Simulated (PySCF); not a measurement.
**doublet CH6O2Si+: levels of theory compared**

We compute a comparison of 6 runs (UHF/STO-3G, UB3LYP/6-31G*, U-wB97M-V/cc-pVDZ, U-wB97X/cc-pVDZ, UM06-2X/cc-pVDZ, USCS-MP2/cc-pVDZ) of doublet CH6O2Si+. Input form: a Python script.

The results are computed with PySCF 2.14.0.

1 further run of the same task is left out (set aside as unsound or not needed).

## 1. The molecule

CH6O2Si+ has 10 atoms, charge +1, and is taken as a doublet. SMILES of the parent species: `C[SiH](O)O`. The shape is that of a PBE0-D4/def2-TZVP optimisation. This is one conformer, not always the lowest. That shape belongs to the parent species and isn't relaxed for this state.

Bond lengths: C1–Si2 1.852 Å, Si2–O3 1.647 Å, Si2–O4 1.646 Å, C1–H5 1.093 Å, C1–H6 1.093 Å, C1–H7 1.092 Å, Si2–H8 1.484 Å, O3–H9 0.958 Å, O4–H10 0.958 Å. Some angles: C1–Si2–O3 105.2°, C1–Si2–O4 112.8°, O3–Si2–O4 112.2°, C1–Si2–H8 113.0°, O3–Si2–H8 110.8°, O4–Si2–H8 103.1°, Si2–C1–H5 111.0°, Si2–C1–H6 110.6°, Si2–C1–H7 110.8°, Si2–O3–H9 117.2°.

## 2. A single-point energy at UHF/STO-3G (run 1)

Input file input.py:

```python
from pyscf import gto, scf

system = gto.M(
    atom=[
    ('C', (-1.293000, 0.347800, -0.146400)),
    ('Si', (0.517500, 0.180000, 0.206800)),
    ('O', (0.650400, -1.156000, 1.160800)),
    ('O', (1.425000, 0.058500, -1.161600)),
    ('H', (-1.681100, -0.549800, -0.635600)),
    ('H', (-1.853400, 0.489100, 0.780800)),
    ('H', (-1.484400, 1.203800, -0.797400)),
    ('H', (1.088600, 1.369900, 0.884700)),
    ('H', (1.521500, -1.366900, 1.499800)),
    ('H', (1.192100, -0.627600, -1.788900)),
],
    spin=1,
    verbose=3,
    charge=1,
    max_memory=1860,
    basis='sto-3g',
)

mf = scf.UHF(system)
mf.conv_tol = 1e-10
mf.kernel()
if not mf.converged:
    mf = mf.newton().run(mf.mo_coeff, mf.mo_occ)

e_final = mf.e_tot
print(f'total energy: {e_final:.8f} hartree')
```

Run with:

```
$ OMP_NUM_THREADS=1 python input.py
```

Standard output:

```text
converged SCF energy = -473.904777487734  <S^2> = 0.77162093  2S+1 = 2.0215053
total energy: -473.90477749 hartree
```

It took 1.1 s on 1 thread of Arm Neoverse V1, shared host; peak memory 0.1 GiB.

## 3. A single-point energy at UB3LYP/6-31G(d) (spherical functions) (run 2)

Input file job.py:

```python
from pyscf import gto, dft

mol = gto.M(
    atom='''
C   -1.293000   0.347800  -0.146400
Si   0.517500   0.180000   0.206800
O    0.650400  -1.156000   1.160800
O    1.425000   0.058500  -1.161600
H   -1.681100  -0.549800  -0.635600
H   -1.853400   0.489100   0.780800
H   -1.484400   1.203800  -0.797400
H    1.088600   1.369900   0.884700
H    1.521500  -1.366900   1.499800
H    1.192100  -0.627600  -1.788900
''',
    spin=1,
    verbose=3,
    basis='6-31g*',
    max_memory=1860,
    charge=1,
)

mf = dft.UKS(mol, xc='b3lyp')
mf.conv_tol = 1e-10
mf.grids.level = 5
mf.kernel()
if not mf.converged:
    mf = mf.newton().run(mf.mo_coeff, mf.mo_occ)

e_tot = mf.e_tot
print('E = %.10f Eh' % e_tot)
```

Run with:

```
$ OMP_NUM_THREADS=1 python job.py
```

Standard output:

```text
WARN: HOMO -0.359177152002968 >= LUMO -0.359177152002967

converged SCF energy = -481.356283327477  <S^2> = 0.75611406  2S+1 = 2.0061047
E = -481.3562833275 Eh
```

Wall time 51 s (1 thread of Arm Neoverse V1, shared host); peak memory 0.4 GiB.

Runs 3 to 5 aren't shown in full; the table further down has their settings and results.

## 4. A single-point energy at USCS-MP2/cc-pVDZ (run 6)

Input file input.py:

```python
from pyscf import gto, scf, mp

system = gto.Mole()
system.atom = '''
C     -1.293000     0.347800    -0.146400
Si     0.517500     0.180000     0.206800
O      0.650400    -1.156000     1.160800
O      1.425000     0.058500    -1.161600
H     -1.681100    -0.549800    -0.635600
H     -1.853400     0.489100     0.780800
H     -1.484400     1.203800    -0.797400
H      1.088600     1.369900     0.884700
H      1.521500    -1.366900     1.499800
H      1.192100    -0.627600    -1.788900
'''
system.charge = 1
system.max_memory = 1860
system.spin = 1
system.verbose = 4
system.basis = 'cc-pvdz'
system.build()

myscf = scf.UHF(system)
myscf.conv_tol = 1e-10
myscf.kernel()
if not myscf.converged:
    myscf = myscf.newton().run(myscf.mo_coeff, myscf.mo_occ)

pt = mp.MP2(myscf, frozen=8).run()
e_tot = myscf.e_tot + 1.2 * pt.e_corr_os + pt.e_corr_ss / 3
print('Final energy', e_tot)
```

Run with:

```
$ OMP_NUM_THREADS=1 python input.py
```

Standard output:

```text
PySCF version 2.14.0

[... 130 lines left out ...]
converged SCF energy = -479.735785546522  <S^2> = 0.7740564  2S+1 = 2.0239134
[... 1 line left out ...]
******** <class 'pyscf.mp.ump2.UMP2'> ********
nocc = (np.int64(13), np.int64(12)), nmo = (82, 82)
frozen orbitals 8
E(UMP2) = -480.339961105978  E_corr = -0.604175559455796
E(SCS-UMP2) = -480.330655576343  E_corr = -0.594870029820266
E_corr(same-spin) = -0.150162278684641
E_corr(oppo-spin) = -0.454013280771155
Final energy -480.33065557634274
```

It took 4.8 s on 1 thread of Arm Neoverse V1, shared host; peak memory 0.22 GiB.

## 5. The series

| run | level | integration grid | nlc grid | energy (Eh) | HOMO energy (eV) | LUMO energy (eV) | ⟨S²⟩ | wall time |
| --- | --- | --- | --- | --- | --- | --- | --- | --- |
| 1 | UHF/STO-3G | – | – | -473.904777 | -13.08 | -7.93 | 0.772 | 1.1 s |
| 2 | UB3LYP/6-31G* (spherical functions) | 5 | – | -481.356283 | -14.81 | -12.99 | 0.756 | 51 s |
| 3 | U-wB97M-V/cc-pVDZ | 5 | 1 | -481.259702 | -17.20 | -11.01 | 0.757 | 5.5 min |
| 4 | U-wB97X/cc-pVDZ | 5 | – | -481.297979 | -17.23 | -10.99 | 0.760 | 1.8 min |
| 5 | UM06-2X/cc-pVDZ | 5 | – | -481.252293 | -16.25 | -12.19 | 0.759 | 2.7 min |
| 6 | USCS-MP2/cc-pVDZ | – | – | -480.330656 | -18.45 | -9.27 | 0.774 | 4.8 s |

## 6. What came out

| quantity | value |
| --- | --- |
| run 6: total energy | -480.33066 Eh |
| run 6: HOMO energy (Hartree–Fock orbitals) (highest over α and β) | -18.45 eV |
| run 6: LUMO energy (Hartree–Fock orbitals) (lowest over α and β) | -9.27 eV |
| run 6: correlation energy (8 core orbitals frozen) | -594.9 mEh |
| run 6: ⟨S²⟩ of the reference determinant | 0.774 |

**Reading.** Totals of different functionals can't be ranked against each other. In run 1 the basis is minimal, so the values are rough. All runs together took 11 min, the longest 5.5 min.
